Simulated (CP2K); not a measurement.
# triplet AlGeH4F at 3 levels

Aim: a comparison of 3 runs (AM1, PM3, PM6) of triplet AlGeH4F. 

The calculation is run with CP2K 2026.2.

3 further runs of the same task are left out: 3 set aside as unsound or not needed. Runs told in other sessions of the task aren't counted.

### 1 The system as given

The species is AlGeH4F (7 atoms), meant as a triplet with charge 0. SMILES of the parent species: `[F][AlH][GeH3]`. Geometry: relaxed at PBE0-D4/def2-TZVP. That shape belongs to the parent species and isn't relaxed for this state.

Bond lengths: F1–Al2 1.652 Å, Al2–Ge3 2.469 Å, Al2–H4 1.581 Å, Ge3–H5 1.542 Å, Ge3–H6 1.538 Å, Ge3–H7 1.540 Å. Angles: F1–Al2–Ge3 116.9°, F1–Al2–H4 116.2°, Ge3–Al2–H4 126.9°, Al2–Ge3–H5 110.5°, Al2–Ge3–H6 112.6°, Al2–Ge3–H7 111.5°, H5–Ge3–H6 107.3°, H5–Ge3–H7 106.7°, H6–Ge3–H7 107.9°.

### 2 A single-point energy at AM1 (run 1)

File mol.inp:

```
&GLOBAL
  PROJECT_NAME mol
  RUN_TYPE ENERGY
  PRINT_LEVEL MEDIUM
&END GLOBAL
&FORCE_EVAL
  METHOD QS
  &DFT
    MULTIPLICITY 3
    LSD T
    &QS
      METHOD AM1
      EPS_DEFAULT 1.0E-10
      &SE
        &COULOMB
          CUTOFF [angstrom] 50
          RC_RANGE [angstrom] 0
        &END COULOMB
        &EXCHANGE
          CUTOFF [angstrom] 50
          RC_RANGE [angstrom] 0
        &END EXCHANGE
      &END SE
    &END QS
    &POISSON
      PERIODIC NONE
      POISSON_SOLVER ANALYTIC
    &END POISSON
    &SCF
      SCF_GUESS ATOMIC
      EPS_SCF 1.0E-07
      MAX_SCF 150
      ADDED_MOS 4
      &DIAGONALIZATION
        ALGORITHM STANDARD
      &END DIAGONALIZATION
      &MIXING
        METHOD DIRECT_P_MIXING
        ALPHA 0.4
      &END MIXING
    &END SCF
    &PRINT
      &MOMENTS
        PERIODIC F
        REFERENCE COM
        MAX_MOMENT 1
      &END MOMENTS
      &MO ON
        ENERGIES T
        OCCUPATION_NUMBERS T
        NDIGITS 6
        &EACH
          QS_SCF 0
        &END EACH
        ADD_LAST NUMERIC
      &END MO
      &HIRSHFELD OFF
      &END HIRSHFELD
    &END PRINT
  &END DFT
  &SUBSYS
    &CELL
      ABC 14 14.5 12.5
      PERIODIC NONE
    &END CELL
    &COORD
      F      5.017350     6.148650     7.168100
      Al     6.527850     6.309350     6.518200
      Ge     7.447550     8.596750     6.386500
      H      7.223350     4.976550     6.029000
      H      7.115050     9.235650     5.023600
      H      6.882950     9.523450     7.476400
      H      8.982650     8.596650     6.513900
    &END COORD
  &END SUBSYS
&END FORCE_EVAL
```

Run with:

```
OMP_NUM_THREADS=1 cp2k.psmp -i mol.inp > mol.out 2>&1
```

Standard output:

```text
CP2K| version string:                                       CP2K version 2026.2
[...]
 GLOBAL| Method name                                                        CP2K
[...]
 GLOBAL| Run type                                                         ENERGY
[...]
                             - Atoms:                                          7
[...]
                             - Spherical basis functions:                     16
[...]
 Number of electrons:                                                         10
[...]
     1 P_Mix/Diag. 0.40E+00    0.0     0.49428360       -21.9188779334 -2.19E+01
[...]
    35 DIIS/Diag.  0.93E-07    0.0     0.00000010       -24.6547199369 -5.33E-14
  *** SCF run converged in    35 steps ***
  Core-core repulsion energy [eV]:                            609.39872828382022
  Core Hamiltonian energy [eV]:                             -1087.79793224050854
  Two-electron integral energy [eV]:                         -384.97968824520802
  Electronic energy [eV]:                                   -1280.28777636311247
  Total energy [eV]:                                         -670.88904807929248
  Atomic reference energy [eV]:                               670.19025977928254
  Heat of formation [kcal/mol]:                               -16.11444229349460
[...]
 SE_DIPOLE| Moment [Debye]         -0.52407925      -0.10461589       0.23579081
 SE_DIPOLE| Derivative [a.u.]       0.00000000       0.00000000       0.00000000
 ENERGY| Total FORCE_EVAL ( QS ) energy [hartree]            -24.654719936915257
[...]
```

Wall time 0.34 s (1 thread of Arm Neoverse V1, shared host).

### 3 The energy at PM3 (run 2)

File calc.inp:

```
&GLOBAL
    PROJECT_NAME calc
    RUN_TYPE ENERGY
    PRINT_LEVEL MEDIUM
&END
&FORCE_EVAL
    METHOD Quickstep
    &DFT
        MULTIPLICITY 3
        LSD T
        &QS
            METHOD PM3
            EPS_DEFAULT 1.0E-10
            &SE
                &COULOMB
                    CUTOFF [angstrom] 50
                    RC_RANGE [angstrom] 0
                &END
                &EXCHANGE
                    CUTOFF [angstrom] 50
                    RC_RANGE [angstrom] 0
                &END
            &END
        &END
        # cluster boundary conditions
        &POISSON
            PERIODIC NONE
            POISSON_SOLVER ANALYTIC
        &END
        &SCF
            SCF_GUESS ATOMIC
            EPS_SCF 1.0E-06
            MAX_SCF 30
            &OT
                MINIMIZER DIIS
                PRECONDITIONER FULL_ALL
            &END
            &OUTER_SCF
                EPS_SCF 1.0E-06
                MAX_SCF 10
            &END
        &END
        &PRINT
            &MOMENTS
                PERIODIC F
                REFERENCE COM
                MAX_MOMENT 1
            &END
            &MO_CUBES
                NLUMO 3
                NHOMO -1
                WRITE_CUBE F
            &END
            &HIRSHFELD OFF
            &END
        &END
    &END
    &SUBSYS
        # vacuum box
        &CELL
            ABC 16 16.5 14.5
            PERIODIC NONE
        &END
        &COORD
            F      6.017350     7.148650     8.168100
            Al     7.527850     7.309350     7.518200
            Ge     8.447550     9.596750     7.386500
            H      8.223350     5.976550     7.029000
            H      8.115050    10.235650     6.023600
            H      7.882950    10.523450     8.476400
            H      9.982650     9.596650     7.513900
        &END
    &END
&END
```

Run with:

```
OMP_NUM_THREADS=1 cp2k.psmp -i calc.inp -o calc.out
```

Standard output:

```text
CP2K| version string:                                       CP2K version 2026.2
[...]
 GLOBAL| Method name                                                        CP2K
[...]
 GLOBAL| Run type                                                         ENERGY
[...]
                             - Atoms:                                          7
[...]
                             - Spherical basis functions:                     16
[...]
 Number of electrons:                                                         10
[...]
     1 OT DIIS     0.15E+00    0.0     0.24335628       -20.8524831963 -2.09E+01
[...]
    11 OT DIIS     0.15E+00    0.0     0.00000060       -23.4591787621 -5.02E-10
  *** SCF run converged in    11 steps ***
  Core-core repulsion energy [eV]:                            543.76847092827416
  Core Hamiltonian energy [eV]:                             -1056.03769892267746
  Two-electron integral energy [eV]:                         -252.17498052202080
  Electronic energy [eV]:                                   -1182.12518918368801
  Total energy [eV]:                                         -638.35671825541374
  Atomic reference energy [eV]:                               637.87548937928227
  Heat of formation [kcal/mol]:                               -11.09740239536408
[...]
 SE_DIPOLE| Moment [Debye]         -1.58866304      -0.94464812       0.59612116
 SE_DIPOLE| Derivative [a.u.]       0.00000000       0.00000000       0.00000000
 *** WARNING in qs_scf_post_se.F:140 :: Printing of MO cube files not ***
 *** implemented for Semi-Empirical method.                           ***
 ENERGY| Total FORCE_EVAL ( QS ) energy [hartree]            -23.459178762112401
[...]
```

Wall time 1.3 s (1 thread of Arm Neoverse V1, shared host).

### 4 The energy at PM6 (run 3)

File mol.inp:

```
&GLOBAL
   PROJECT_NAME mol
   RUN_TYPE ENERGY
   PRINT_LEVEL MEDIUM
&END

&FORCE_EVAL
   METHOD QUICKSTEP
   &DFT
      MULTIPLICITY 3
      UNRESTRICTED_KOHN_SHAM T
      &QS
         METHOD PM6
         EPS_DEFAULT 1.0E-10
         &SE
            &COULOMB
               CUTOFF [angstrom] 50
               RC_RANGE [angstrom] 0
            &END
            &EXCHANGE
               CUTOFF [angstrom] 50
               RC_RANGE [angstrom] 0
            &END
         &END
      &END
      &POISSON
         PERIODIC NONE
         POISSON_SOLVER ANALYTIC
      &END
      &SCF
         SCF_GUESS ATOMIC
         EPS_SCF 1.0E-06
         MAX_SCF 150
         &DIAGONALIZATION
            ALGORITHM STANDARD
         &END
         &MIXING
            METHOD DIRECT_P_MIXING
            ALPHA 0.4
         &END
      &END
      &PRINT
         &MOMENTS
            PERIODIC F
            REFERENCE COM
            MAX_MOMENT 1
         &END
         &MO ON
            ENERGIES T
            OCCUPATION_NUMBERS T
            NDIGITS 6
            &EACH
               QS_SCF 0
            &END
            ADD_LAST NUMERIC
         &END
         &HIRSHFELD OFF
         &END
      &END
   &END
   &SUBSYS
      &CELL
         ABC 12 12.5 10.5
         PERIODIC NONE
      &END
      &COORD
         F      4.017350     5.148650     6.168100
         Al     5.527850     5.309350     5.518200
         Ge     6.447550     7.596750     5.386500
         H      6.223350     3.976550     5.029000
         H      6.115050     8.235650     4.023600
         H      5.882950     8.523450     6.476400
         H      7.982650     7.596650     5.513900
      &END
   &END
&END
```

Run with:

```
OMP_NUM_THREADS=1 cp2k.psmp mol.inp > mol.out
```

Standard output:

```text
CP2K| version string:                                       CP2K version 2026.2
[...]
 GLOBAL| Method name                                                        CP2K
[...]
 GLOBAL| Run type                                                         ENERGY
[...]
                             - Atoms:                                          7
[...]
                             - Spherical basis functions:                     21
[...]
 Number of electrons:                                                         10
[...]
     1 P_Mix/Diag. 0.40E+00    0.0     0.40892279       -20.9115613720 -2.09E+01
[...]
    31 DIIS/Diag.  0.62E-06    0.0     0.00000039       -24.1167156075 -9.88E-12
  *** SCF run converged in    31 steps ***
  Core-core repulsion energy [eV]:                            587.38792372968260
  Core Hamiltonian energy [eV]:                             -1079.50616464273503
  Two-electron integral energy [eV]:                         -328.26192968594938
  Electronic energy [eV]:                                   -1243.63712948570969
  Total energy [eV]:                                         -656.24920575602710
  Atomic reference energy [eV]:                               655.06471277928256
  Heat of formation [kcal/mol]:                               -27.31505911093388
[...]
 SE_DIPOLE| Moment [Debye]         -3.79216709      -3.25499757       1.52276296
 SE_DIPOLE| Derivative [a.u.]       0.00000000       0.00000000       0.00000000
 ENERGY| Total FORCE_EVAL ( QS ) energy [hartree]            -24.116715607534630
[...]
```

Run time: 0.34 s. Hardware: 1 thread of Arm Neoverse V1, shared host.

### 5 All runs side by side

| run | level | SCF convergence threshold | iteration cap | energy (Eh) | dipole moment (D) | HOMO energy (eV) | heat of formation (kcal/mol) | wall time |
| --- | --- | --- | --- | --- | --- | --- | --- | --- |
| 1 | AM1 | 1e-07 | 150 | -24.654720 | 0.58 | -7.62 | -16.1 | 0.34 s |
| 2 | PM3 | 1e-06 | 30 | -23.459179 | 1.94 | – | -11.1 | 1.3 s |
| 3 | PM6 | 1e-06 | 150 | -24.116716 | 5.22 | -5.56 | -27.3 | 0.34 s |

### 6 Outcome

| quantity | value |
| --- | --- |
| run 3: total energy | -24.11672 Eh |
| run 3: dipole moment | 5.22 D |
| run 3: HOMO energy (highest over α and β) | -5.56 eV |
| run 3: heat of formation | -27.3 kcal/mol |

The dipole moment (its size) runs from 0.58 D (AM1) to 5.22 D (PM6). Force-field and semi-empirical energies have zeros of their own, so their totals don't compare. All runs together took 2 s, the longest 1.3 s.
